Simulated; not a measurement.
# EuV: from a guess to a relaxed structure, part 2 of 3

The task: take a trial cell of EuV to zero force and stress.

DFT PBE, scalar-relativistic, plane waves, PAW. Earlier steps stand in the parts before.

## Step 3: Rough relaxation on the coarse mesh

File input.yaml:

```yaml
crystal:
  lattice:
    - [0.0, 2.90256568, 2.90256568]
    - [2.90256568, 0.0, 2.90256568]
    - [2.90256568, 2.90256568, 0.0]
  atoms:
    - { symbol: Eu, position: [0.0, 0.0, 0.0], spin: 7.0 }
    - { symbol: V, position: [0.5, 0.5, 0.5], spin: 2.0 }
basis:
  ecutwfc: 420
kpoints:
  mp_grid: { grid: [6, 6, 6] }
hamiltonian:
  xc: pbe
scf:
  occupations: { method: gaussian, width: 0.1 }
  lower_state_search: "off"
output:
  forces: true
  stress: true
  eigenvalues: true
  populations: true
magnetization:
  spin_polarized: true
relax:
  adjacent_minimum: "off"
  f_tol: 0.04
  max_steps: 70
  cell: { stress_tol: 0.4 }
```

Command:

```bash
$ dft run input.yaml --threads 1 --pin off --max-ram 2560MiB --backend cpu --events-out ev --progress --plain --runs-dir out
```

Log:

```text
Warning: RAYON_NUM_THREADS=1 ignored (pool sized by the plan → 1); use --threads N
Eu: projections on atomic orbitals take those of the free atom [Kr 4d10] 4f7 5s2 5p6 5d0 6s2, of charge +0.00 (hamiltonian.pseudopotentials.projection_atoms); the dataset's partial waves leave at most 1.0e-3 of an orbital's norm unspanned inside its sphere
Engine: dft, aarch64-unknown-linux-gnu
Pseudopotentials: kind: paw
Pseudopotential: Eu, paw, valence charge 17, recommended cutoff 420 eV (normal), Eu.paw
Pseudopotential: V, paw, valence charge 13, recommended cutoff 420 eV (normal), V.paw
Functional definition: PBE
  parameter kappa = 0.804
  parameter beta = 0.06672455060314922
  exchange = pbe_x(kappa = kappa, mu = beta*pi^2/3)
  correlation = pbe_c(beta = beta)
Crystal: 2 atoms, lattice volume = 48.908 Å³
Basis set: ecut = 420 eV, 941 PW (Γ), exchange–correlation on 60×60×60 points (8 copies of the dense FFT grid, shifted against one another)
Bands: 24, of which v1, the nominal top of the filled ones, is band 15 counted from 1 (14 counted from 0)
Symmetry: 48 space group operations
Space group: Fm-3m (ITA 225), of the structure as read, at distance tolerance 3.7e-5 Å
Magnetic group: BNS 225.116 (UNI 1618), of the structure as read, at distance tolerance 3.7e-5 Å
k-points: 16 of 216
Non-local potential: Eu, projectors of the file, l = 0: 3, l = 1: 2, l = 2: 2, l = 3: 3
Non-local potential: V, projectors of the file, l = 0: 3, l = 1: 2, l = 2: 3, l = 3: 1
PAW form: soft (Blöchl's): semilocal exchange-correlation on the pseudo side does not see the compensation charge
PAW one-centre angular grid: Eu, 590 points (default); XC on 64 Gauss nodes
PAW one-centre angular grid: V, 590 points (default); XC on 64 Gauss nodes
Initial density: superposition of atomic densities (chi_scale 0.1, normalization cell)
Starting moments: Σ|m| = 9 μB on 2 of 2 sites
Initial wavefunctions: pseudopotential atomic-orbital guess
Functional: x = pbe(κ = 0.804, μ = 0.2195149727645171), c = pbe(β = 0.06672455060314922)
iter 1 solved again at ethr=8.32e-4 eV; its pass at ethr=3.10e-3 eV (dr2=2.50e-1 eV) is discarded
SCF iter   1: F=—  HF=-11673.579652 eV  |F-HF|=—  |Δ(HF+E_count)|=         —  Δρ=2.38e-1 (↑2.38e-1 ↓2.21e-1)  dr2=2.49e-1  dr2_m=2.35e1  M=10.056 μB ∫|m|=10.056 μB  β_m=1.00  ethr=8.32e-4  ⟨swp⟩=1.0  Hψ=3718  notcnv=0
preconditioner: auto → Kerker (q_TF=auto, 2.515 Å⁻¹)  [metal: Δε(μ)=0.034 eV  Ē_g=8.433 eV  σ=0.100 eV  W_gap=0.19  n_scr=14 (ndim 8)  ℏωp=23.7 eV  f_vac=0.000  D(μ)=4.49/eV (n_scr^D=58)]
spin=Collinear: Kerker preconditioning applied to the charge; magnetization (m = ρ↑ − ρ↓) channel mixes plain (no charge-response kernel on spin).
SCF iter   2: F=—  HF=-11667.703140 eV  |F-HF|=—  |Δ(HF+E_count)|=    5.88e0  Δρ=2.48e-2 (↑2.48e-2 ↓2.16e-2)  dr2=1.48e-1  dr2_m=2.11e-1  M=10.092 μB ∫|m|=10.095 μB  β_m=1.00  ethr=8.31e-4  ⟨swp⟩=3.4  Hψ=1940  notcnv=0
SCF iter   3: F=—  HF=-11670.813567 eV  |F-HF|=—  |Δ(HF+E_count)|=    3.11e0  Δρ=1.85e-2 (↑1.85e-2 ↓3.33e-3)  dr2=1.65e-1  dr2_m=3.03e-2  M=10.098 μB ∫|m|=10.110 μB  β_m=0.30  ethr=4.94e-4  ⟨swp⟩=2.8  Hψ=1509  notcnv=0  defer=18
SCF iter   4: F=—  HF=-11673.715659 eV  |F-HF|=—  |Δ(HF+E_count)|=    2.90e0  Δρ=1.33e-2 (↑1.33e-2 ↓6.17e-3)  dr2=2.42e-2  dr2_m=3.93e-2  M=10.004 μB ∫|m|=10.016 μB  β_m=0.30  ethr=4.94e-4  ⟨swp⟩=2.7  Hψ=1722  notcnv=0  defer=24
SCF iter   5: F=—  HF=-11675.065686 eV  |F-HF|=—  |Δ(HF+E_count)|=    1.35e0  Δρ=1.83e-2 (↑1.83e-2 ↓7.46e-3)  dr2=2.38e-1  dr2_m=2.24e-2  M=10.089 μB ∫|m|=10.105 μB  β_m=1.00  ethr=8.06e-5  ⟨swp⟩=2.2  Hψ=1484  notcnv=0  defer=27
SCF iter   6: F=—  HF=-11675.735625 eV  |F-HF|=—  |Δ(HF+E_count)|=   6.70e-1  Δρ=2.24e-2 (↑2.24e-2 ↓3.48e-3)  dr2=1.63e-1  dr2_m=6.99e-2  M=9.926 μB ∫|m|=9.946 μB  β_m=0.30  ethr=8.06e-5  ⟨swp⟩=2.7  Hψ=1706  notcnv=0  defer=28
SCF iter   7: F=—  HF=-11676.023257 eV  |F-HF|=—  |Δ(HF+E_count)|=   2.88e-1  Δρ=4.99e-3 (↑4.99e-3 ↓2.31e-3)  dr2=2.22e-2  dr2_m=2.04e-3  M=10.031 μB ∫|m|=10.051 μB  β_m=1.00  ethr=8.06e-5  ⟨swp⟩=2.1  Hψ=1404  notcnv=0  defer=32
SCF iter   8: F=—  HF=-11676.176166 eV  |F-HF|=—  |Δ(HF+E_count)|=   1.53e-1  Δρ=5.96e-3 (↑5.96e-3 ↓1.87e-3)  dr2=2.62e-2  dr2_m=2.64e-3  M=10.042 μB ∫|m|=10.062 μB  β_m=1.00  ethr=7.40e-5  ⟨swp⟩=2.0  Hψ=1317  notcnv=0  defer=30
SCF iter   9: F=—  HF=-11676.243740 eV  |F-HF|=—  |Δ(HF+E_count)|=   6.76e-2  Δρ=1.29e-3 (↑1.29e-3 ↓1.28e-3)  dr2=1.64e-3  dr2_m=3.10e-4  M=10.030 μB ∫|m|=10.051 μB  β_m=0.30  ethr=7.40e-5  ⟨swp⟩=2.2  Hψ=1177  notcnv=0  defer=30
SCF iter  10: F=—  HF=-11676.271395 eV  |F-HF|=—  |Δ(HF+E_count)|=   2.77e-2  Δρ=1.11e-3 (↑9.33e-4 ↓1.11e-3)  dr2=4.34e-5  dr2_m=4.54e-4  M=10.026 μB ∫|m|=10.047 μB  β_m=0.30  ethr=5.46e-6  ⟨swp⟩=2.0  Hψ=1195  notcnv=0  defer=30
Mixer restart at iter 10: flushing history
spin-set hold released at iteration 10 (site moments contracting): the magnetisation degrees of freedom join the quasi-Newton model from the next iteration; the mixer history was flushed
SCF iter  11: F=—  HF=-11676.284020 eV  |F-HF|=—  |Δ(HF+E_count)|=   1.26e-2  Δρ=1.38e-3 (↑1.38e-3 ↓9.33e-4)  dr2=1.79e-4  dr2_m=5.87e-4  M=10.025 μB ∫|m|=10.047 μB  β_m=0.59  ethr=1.45e-7  ⟨swp⟩=2.5  Hψ=1459  notcnv=0  defer=30
SCF iter  12: F=—  HF=-11676.298281 eV  |F-HF|=—  |Δ(HF+E_count)|=   1.43e-2  Δρ=5.95e-3 (↑5.95e-3 ↓6.22e-4)  dr2=2.20e-2  dr2_m=3.44e-3  M=10.039 μB ∫|m|=10.060 μB  β_m=0.38  ethr=1.45e-7  ⟨swp⟩=3.0  Hψ=1743  notcnv=0  defer=30  recentre
SCF iter  13: F=—  HF=-11676.296975 eV  |F-HF|=—  |Δ(HF+E_count)|=   1.31e-3  Δρ=1.44e-3 (↑1.44e-3 ↓3.20e-4)  dr2=7.63e-4  dr2_m=3.35e-4  M=10.027 μB ∫|m|=10.050 μB  β_m=0.59  ethr=1.45e-7  ⟨swp⟩=2.8  Hψ=1618  notcnv=0  defer=30
SCF iter  14: F=—  HF=-11676.296996 eV  |F-HF|=—  |Δ(HF+E_count)|=   2.07e-5  Δρ=1.08e-3 (↑1.08e-3 ↓1.08e-4)  dr2=5.03e-4  dr2_m=1.54e-4  M=10.028 μB ∫|m|=10.050 μB  β_m=0.66  ethr=1.45e-7  ⟨swp⟩=2.1  Hψ=1099  notcnv=0  defer=30
SCF iter  15: F=—  HF=-11676.296968 eV  |F-HF|=—  |Δ(HF+E_count)|=   2.78e-5  Δρ=2.11e-4 (↑2.11e-4 ↓3.82e-5)  dr2=2.10e-5  dr2_m=5.56e-6  M=10.031 μB ∫|m|=10.053 μB  β_m=0.50  ethr=1.45e-7  ⟨swp⟩=2.0  Hψ=1107  notcnv=0  defer=30
SCF iter  16: F=—  HF=-11676.296967 eV  |F-HF|=—  |Δ(HF+E_count)|=   1.70e-6  Δρ=6.17e-5 (↑6.17e-5 ↓2.91e-5)  dr2=1.34e-6  dr2_m=6.18e-7  M=10.031 μB ∫|m|=10.053 μB  β_m=0.75  ethr=7.01e-8  ⟨swp⟩=2.0  Hψ=894  notcnv=0  defer=30
SCF iter  17: F=—  HF=-11676.296967 eV  |F-HF|=—  |Δ(HF+E_count)|=   4.16e-7  Δρ=3.09e-5 (↑3.09e-5 ↓8.54e-6)  dr2=3.89e-7  dr2_m=1.62e-7  M=10.031 μB ∫|m|=10.053 μB  β_m=0.87  ethr=4.47e-9  ⟨swp⟩=2.2  Hψ=978  notcnv=0  defer=30
SCF iter  18: F=—  HF=-11676.296967 eV  |F-HF|=—  |Δ(HF+E_count)|=   3.71e-8  Δρ=2.68e-5 (↑2.68e-5 ↓1.13e-6)  dr2=4.05e-7  dr2_m=8.04e-8  M=10.031 μB ∫|m|=10.053 μB  β_m=0.94  ethr=1.30e-9  ⟨swp⟩=1.8  Hψ=834  notcnv=0  defer=30
SCF iter  19: F=-11676.296967 eV  HF=-11676.296967 eV  |F-HF|=4.78e-9  |Δ(HF+E_count)|=   1.34e-8  Δρ=2.73e-6 (↑2.73e-6 ↓8.54e-7)  dr2=4.79e-9  dr2_m=1.01e-9  M=10.031 μB ∫|m|=10.053 μB  ethr=3.33e-10  ⟨swp⟩=5.6  Hψ=2775  notcnv=0
SCF 1 converged in 19 iterations: F = -11676.296967 eV  dr2 = 4.79e-9
relax step   1: F+E_penalty+E_count = -11676.29696702 eV  Δ(F+E_penalty+E_count) = +0.000e0 eV  max|allowed force component| = 3.241e-29 eV/Å  Δτ_max = 0.0000 Å  P = +5.738 GPa  Ω = 48.908 Å³  (19 SCF iters, dr2 threshold 1.00e-7 eV, accepted)
Crystal: 2 atoms, lattice volume = 56.415 Å³
Basis set: ecut = 420 eV, 1067 PW (Γ), exchange–correlation on 60×60×60 points (8 copies of the dense FFT grid, shifted against one another)
Initial density: handed on by an earlier stage of this run
Starting moments: Σ|m| = 9 μB on 2 of 2 sites; this step starts from the density that it was given
Initial wavefunctions: those handed on with the density
iter 1 solved again at ethr=1.34e-3 eV; its pass at ethr=3.10e-3 eV (dr2=4.01e-1 eV) is discarded
SCF iter   1: F=—  HF=-11676.329002 eV  |F-HF|=—  |Δ(HF+E_count)|=         —  Δρ=2.14e-2 (↑1.64e-2 ↓2.14e-2)  dr2=3.94e-1  dr2_m=9.03e-2  M=10.216 μB ∫|m|=10.255 μB  β_m=0.30  ethr=1.34e-3  ⟨swp⟩=1.2  Hψ=4833  notcnv=0
preconditioner: auto → Kerker (q_TF=auto, 2.456 Å⁻¹)  [metal: Δε(μ)=0.018 eV  Ē_g=9.002 eV  σ=0.100 eV  W_gap=0.10  n_scr=14 (ndim 8)  ℏωp=22.1 eV  f_vac=0.000  D(μ)=3.69/eV (n_scr^D=50)]
spin=Collinear: Kerker preconditioning applied to the charge; magnetization (m = ρ↑ − ρ↓) channel mixes plain (no charge-response kernel on spin).
SCF iter   2: F=—  HF=-11676.414088 eV  |F-HF|=—  |Δ(HF+E_count)|=   8.51e-2  Δρ=6.27e-2 (↑6.27e-2 ↓1.52e-2)  dr2=1.70e0  dr2_m=7.46e-1  M=10.104 μB ∫|m|=10.139 μB  β_m=0.14  ethr=1.31e-3  ⟨swp⟩=3.3  Hψ=1605  notcnv=0  defer=2  recentre
SCF iter   3: F=—  HF=-11676.345936 eV  |F-HF|=—  |Δ(HF+E_count)|=   6.82e-2  Δρ=1.76e-2 (↑1.18e-2 ↓1.76e-2)  dr2=2.01e-1  dr2_m=6.77e-2  M=10.201 μB ∫|m|=10.236 μB  β_m=0.08  ethr=1.31e-3  ⟨swp⟩=3.2  Hψ=1547  notcnv=0  defer=2
SCF iter   4: F=—  HF=-11676.369455 eV  |F-HF|=—  |Δ(HF+E_count)|=   2.35e-2  Δρ=1.32e-2 (↑1.05e-2 ↓1.32e-2)  dr2=1.13e-2  dr2_m=7.02e-2  M=10.187 μB ∫|m|=10.219 μB  β_m=0.16  ethr=6.72e-4  ⟨swp⟩=2.5  Hψ=1080  notcnv=0  defer=5
SCF iter   5: F=—  HF=-11676.418470 eV  |F-HF|=—  |Δ(HF+E_count)|=   4.90e-2  Δρ=1.47e-2 (↑1.47e-2 ↓4.17e-3)  dr2=8.18e-2  dr2_m=4.36e-2  M=10.183 μB ∫|m|=10.210 μB  β_m=0.22  ethr=3.77e-5  ⟨swp⟩=2.2  Hψ=1528  notcnv=0  defer=6
SCF iter   6: F=—  HF=-11676.420816 eV  |F-HF|=—  |Δ(HF+E_count)|=   2.35e-3  Δρ=4.87e-3 (↑4.87e-3 ↓3.14e-4)  dr2=1.30e-2  dr2_m=3.19e-3  M=10.196 μB ∫|m|=10.220 μB  β_m=0.47  ethr=3.77e-5  ⟨swp⟩=2.5  Hψ=1612  notcnv=0  defer=7
SCF iter   7: F=—  HF=-11676.420460 eV  |F-HF|=—  |Δ(HF+E_count)|=   3.56e-4  Δρ=4.73e-4 (↑4.73e-4 ↓1.80e-4)  dr2=1.63e-4  dr2_m=3.55e-5  M=10.205 μB ∫|m|=10.228 μB  β_m=0.74  ethr=3.77e-5  ⟨swp⟩=2.0  Hψ=1008  notcnv=0  defer=11
SCF iter   8: F=—  HF=-11676.420489 eV  |F-HF|=—  |Δ(HF+E_count)|=   2.96e-5  Δρ=1.11e-3 (↑1.11e-3 ↓2.66e-5)  dr2=8.23e-4  dr2_m=1.56e-4  M=10.204 μB ∫|m|=10.226 μB  β_m=0.74  ethr=5.44e-7  ⟨swp⟩=2.1  Hψ=1141  notcnv=0  defer=11
SCF iter   9: F=—  HF=-11676.420460 eV  |F-HF|=—  |Δ(HF+E_count)|=   2.93e-5  Δρ=4.85e-4 (↑4.85e-4 ↓2.21e-5)  dr2=1.78e-4  dr2_m=2.83e-5  M=10.206 μB ∫|m|=10.228 μB  β_m=0.62  ethr=5.44e-7  ⟨swp⟩=1.0  Hψ=757  notcnv=0  defer=11
SCF iter  10: F=—  HF=-11676.420454 eV  |F-HF|=—  |Δ(HF+E_count)|=   5.45e-6  Δρ=1.30e-4 (↑1.30e-4 ↓1.34e-5)  dr2=1.12e-5  dr2_m=2.35e-6  M=10.206 μB ∫|m|=10.228 μB  β_m=0.60  ethr=5.44e-7  ⟨swp⟩=1.0  Hψ=757  notcnv=0  defer=11
SCF iter  11: F=-11676.420455 eV  HF=-11676.420455 eV  |F-HF|=9.49e-8  |Δ(HF+E_count)|=   1.95e-7  Δρ=1.27e-5 (↑1.27e-5 ↓9.49e-6)  dr2=1.40e-7  dr2_m=1.97e-8  M=10.206 μB ∫|m|=10.228 μB  ethr=6.67e-10  ⟨swp⟩=6.3  Hψ=4045  notcnv=0
SCF 2 converged in 11 iterations: F = -11676.420455 eV  dr2 = 1.40e-7
relax step   2: F+E_penalty+E_count = -11676.42045453 eV  Δ(F+E_penalty+E_count) = -1.235e-1 eV  max|allowed force component| = 3.575e-29 eV/Å  Δτ_max = 0.0000 Å  P = +0.273 GPa  Ω = 56.415 Å³  energy of the carried Pulay correction = -2.285e-3 eV  (11 SCF iters, dr2 threshold 2.00e-7 eV, accepted)
Initial wavefunctions: pseudopotential atomic-orbital guess (no wavefunctions were taken with the density)
iter 1 solved again at ethr=3.86e-8 eV; its pass at ethr=3.10e-3 eV (dr2=1.16e-5 eV) is discarded
SCF iter   1: F=—  HF=-11676.422755 eV  |F-HF|=—  |Δ(HF+E_count)|=         —  Δρ=1.63e-4 (↑1.63e-4 ↓1.39e-4)  dr2=2.93e-6  dr2_m=2.35e-6  M=10.206 μB ∫|m|=10.228 μB  β_m=0.30  ethr=3.86e-8  ⟨swp⟩=3.8  Hψ=5378  notcnv=0
preconditioner: auto → Kerker (q_TF=auto, 2.456 Å⁻¹)  [metal: Δε(μ)=0.029 eV  Ē_g=9.005 eV  σ=0.100 eV  W_gap=0.16  n_scr=14 (ndim 8)  ℏωp=22.1 eV  f_vac=0.000  D(μ)=4.99/eV (n_scr^D=58)]
spin=Collinear: Kerker preconditioning applied to the charge; magnetization (m = ρ↑ − ρ↓) channel mixes plain (no charge-response kernel on spin).
SCF iter   2: F=—  HF=-11676.422832 eV  |F-HF|=—  |Δ(HF+E_count)|=   7.69e-5  Δρ=3.16e-4 (↑3.16e-4 ↓1.01e-4)  dr2=5.94e-5  dr2_m=1.22e-5  M=10.207 μB ∫|m|=10.229 μB  β_m=0.61  ethr=9.78e-9  ⟨swp⟩=2.1  Hψ=1228  notcnv=0  recentre
SCF iter   3: F=—  HF=-11676.422888 eV  |F-HF|=—  |Δ(HF+E_count)|=   5.53e-5  Δρ=2.67e-4 (↑2.67e-4 ↓5.86e-5)  dr2=4.93e-5  dr2_m=8.39e-6  M=10.207 μB ∫|m|=10.229 μB  β_m=0.80  ethr=9.78e-9  ⟨swp⟩=1.9  Hψ=916  notcnv=0
SCF iter   4: F=—  HF=-11676.422908 eV  |F-HF|=—  |Δ(HF+E_count)|=   2.02e-5  Δρ=8.42e-5 (↑8.42e-5 ↓6.46e-6)  dr2=5.56e-6  dr2_m=8.82e-7  M=10.206 μB ∫|m|=10.228 μB  β_m=0.80  ethr=9.78e-9  ⟨swp⟩=2.0  Hψ=1144  notcnv=0
SCF iter   5: F=—  HF=-11676.422908 eV  |F-HF|=—  |Δ(HF+E_count)|=   8.10e-8  Δρ=7.55e-5 (↑7.55e-5 ↓2.92e-6)  dr2=3.24e-6  dr2_m=7.53e-7  M=10.206 μB ∫|m|=10.228 μB  β_m=0.73  ethr=9.78e-9  ⟨swp⟩=1.7  Hψ=858  notcnv=0
SCF iter   6: F=—  HF=-11676.422908 eV  |F-HF|=—  |Δ(HF+E_count)|=   1.47e-7  Δρ=2.58e-5 (↑2.58e-5 ↓1.71e-6)  dr2=4.25e-7  dr2_m=8.55e-8  M=10.206 μB ∫|m|=10.228 μB  β_m=0.86  ethr=9.78e-9  ⟨swp⟩=1.0  Hψ=768  notcnv=0
SCF iter   7: F=—  HF=-11676.422908 eV  |F-HF|=—  |Δ(HF+E_count)|=   9.04e-9  Δρ=1.47e-6 (↑1.47e-6 ↓4.09e-7)  dr2=1.64e-9  dr2_m=1.87e-10  M=10.206 μB ∫|m|=10.228 μB  β_m=0.79  ethr=1.42e-9  ⟨swp⟩=1.0  Hψ=768  notcnv=0
SCF iter   8: F=-11676.422907 eV  HF=-11676.422907 eV  |F-HF|=1.33e-10  |Δ(HF+E_count)|=   1.08e-7  Δρ=4.15e-7 (↑4.15e-7 ↓1.06e-7)  dr2=1.70e-10  dr2_m=1.64e-11  M=10.206 μB ∫|m|=10.228 μB  ethr=4.27e-12  ⟨swp⟩=4.1  Hψ=2318  notcnv=0
SCF 3 converged in 8 iterations: F = -11676.422907 eV  dr2 = 1.70e-10
relax step   3: F+E_penalty+E_count = -11676.42290744 eV  Δ(F+E_penalty+E_count) = -2.453e-3 eV  max|allowed force component| = 1.726e-29 eV/Å  Δτ_max = 0.0000 Å  P = +0.306 GPa  Ω = 56.415 Å³  stress off target by 3.06e-1 GPa  SCF on the basis re-selected at this cell (its energy is not comparable with the rows above)  (8 SCF iters)
basis re-selected at this cell: Δ(F+E_penalty+E_count) = -2.453e-3 eV, ΔP = +0.032 GPa vs the last step (what re-selecting the basis moved, of the pressure what is left beyond the Pulay correction that the steps carried, after the strain that the cell walked since its last selection, with what the two solves' SCF thresholds leave and, on support functions, any second-order correction that the steps lacked; it is no measure of the basis error at this ecutwfc). This SCF's stress stands 3.06e-1 GPa from its target on what of the cell is left free (relax.cell.stress_tol is 4.00e-1 GPa) and its largest allowed force component is 1.73e-29 eV/Å (relax.f_tol is 4.00e-2 eV/Å): within both
SCF converged after 8 iterations
Magnetization: 10.2063 μB (20.1032 up, 9.8968 down)
Absolute magnetization: 10.2283 μB (∫|ρ↑−ρ↓|, with the PAW one-centre terms)
Spin contamination: 0.0386 ħ² per cell (⟨S²⟩ above its minimum at these occupations)
Per-site moments (μB) at R_I (Å): [(6.7826168675198595, 1.2556771247212501), (2.7573674770787493, 1.2556771247212501)]
Free energy (F): -11676.422907 eV
Harris-Foulkes:  -11676.422907 eV  (|F-HF|=1.33e-10)
Internal energy: -11676.397985 eV  (E = F + TS)
E sigma→0 (E₀):  -11676.410446 eV
Entropy (-TS):   -0.024922 eV (-12.461 meV/atom)
Fermi energy:    10.399824 eV
--- Per-component energies (eV) ---
  E_band       = -244.715429
  E_kinetic    = 690.667554
  E_local      = -3288.595056  (includes V_loc(G=0)·N_el)
  E_nonlocal   = 422.349552
  E_hartree    = 1357.652085
  E_xc         = -307.705864
  E_vxc        = -368.072589  (∫ρ·V_xc dr)
  E_paw        = -7497.851289  (= ΣΔE_a)
  E_vpaw       = -416.368793  (= ΣTr[D̂ρ^β])
  E_aug_tail   = 0.000277  (compensation charges beyond the density's cutoff)
  E_ewald      = -3052.915244
  E_smearing   = -0.024922  (= −TS)
  E_closure    = 0.000000  (closes the sum)
  Σ components = -11676.422907   (vs F -11676.422907, Δ=0.00e0)
--- Forces (eV/Å), atoms counted from 1 ---
  atom   1  Eu    -0.00000000     0.00000000     0.00000000
  atom   2  V      0.00000000     0.00000000    -0.00000000
  max |Σ_I F_I| component: 3.28e-29 eV/Å
--- Stress (GPa, compression-positive) ---
        0.305633       0.000000      -0.000000
        0.000000       0.305633       0.000000
       -0.000000       0.000000       0.305633
  P = ⅓ Tr σ = 0.3056 GPa (3.056 kbar)
--- Band table (eV; the first three rows and the last of 32) ---
  k-point 0 ↑: bands = ["-54.3767", "-30.8351", "-28.2754", "-28.2754", "-28.2754", "-9.4942", "-9.4942", "-9.4942", "5.4812", "8.7546", "8.7546", "9.1387", "9.1387", "9.1387", "9.7841", "9.7841", "9.7841", "9.8112", "9.9354", "9.9354", "9.9354", "14.1385", "14.1385", "14.1385"]
  k-point 1 ↑: bands = ["-54.3767", "-30.8348", "-28.2755", "-28.2755", "-28.2741", "-9.5447", "-9.5049", "-9.5049", "5.9493", "8.9207", "8.9207", "9.0748", "9.2695", "9.2695", "9.7737", "9.8147", "9.8147", "9.8665", "9.9364", "9.9973", "9.9973", "13.3253", "13.7505", "13.7505"]
  k-point 2 ↑: bands = ["-54.3766", "-30.8341", "-28.2757", "-28.2757", "-28.2714", "-9.6430", "-9.5262", "-9.5262", "7.1842", "9.0123", "9.2796", "9.2796", "9.4777", "9.4777", "9.7122", "9.9246", "9.9384", "10.0001", "10.0001", "10.2346", "10.2346", "11.8882", "12.3300", "12.3300"]
  k-point 15 ↓: bands = ["-51.9055", "-27.7612", "-25.8242", "-25.8226", "-25.8178", "-7.3394", "-7.2724", "-7.2548", "9.7121", "10.0621", "10.7387", "11.5317", "12.0396", "12.4838", "12.9669", "13.3944", "13.7126", "14.4804", "14.5152", "14.5554", "14.5802", "14.6476", "14.7037", "14.9198"]
--- Relaxed structure (2 steps of the walk, 2 accepted, 1 SCFs on fresh bases) ---
  F+E_penalty+E_count = -11676.42290744 eV   max|allowed force component| = 1.726e-29 eV/Å   (the final SCF, on the basis selected at the relaxed cell)
  cell:  # Å, volume = 56.4147 Å³
    - [-5.095372032895591e-34, 3.0440657569000003, 3.0440657569000003]
    - [3.0440657569000003, 1.114612632195911e-34, 3.0440657569000003]
    - [3.0440657569000003, 3.0440657569000003, 4.2355280023444605e-34]
  atoms:
    - { symbol: Eu, position: [3.041164226738473e-35, -2.211755801264344e-35, -3.317633701896516e-35] }
    - { symbol: V, position: [0.5, 0.5, 0.5] }
--- Löwdin populations: 2 sites ---
  site symbol       q [e]    m [muB]
     0     Eu     17.4418     7.1640
     1      V     12.4730     3.0124
  spilling = 0.002839 (of n_electrons = 30.000000)
```

It took 19 s on 1 thread of Arm Neoverse N1, shared host; peak memory 0.34 GiB.

Step by step:

```
step  E - E(step 1) (eV/cell)  largest force component (eV/Å)  pressure (GPa)  volume (Å³)
   1                   0.0000                          0.0000            5.74        48.91
   2                  -0.1235                          0.0000            0.27        56.41
   3                  -0.1259                          0.0000            0.31        56.41
```

Step 1 is the start. Step 3 repeats the geometry before it on a plane-wave basis chosen anew for that cell, so its energy need not be comparable with the rows above.

Lengths and angles in the start's conventional setting:

|  | before | after | change |
| --- | --- | --- | --- |
| a (Å) | 5.805 | 6.088 | +4.9 % |
| b (Å) | 5.805 | 6.088 | +4.9 % |
| c (Å) | 5.805 | 6.088 | +4.9 % |
| volume (Å³/atom) | 24.45 | 28.21 | +15.3 % |
| shortest distance (Å) | 2.903 | 3.044 | +4.9 % |
| space group (0.01 Å) | Fm-3m | Fm-3m | same |

Forces and stress were held to the start's 48 operations: a distortion of lower symmetry was not tested.

Per atom:

```
atom  moment in the atom's sphere (μB)  Löwdin electrons
 Eu1                              6.78             17.44
  V2                              2.76             12.47
```

[end of part 2 of 3]
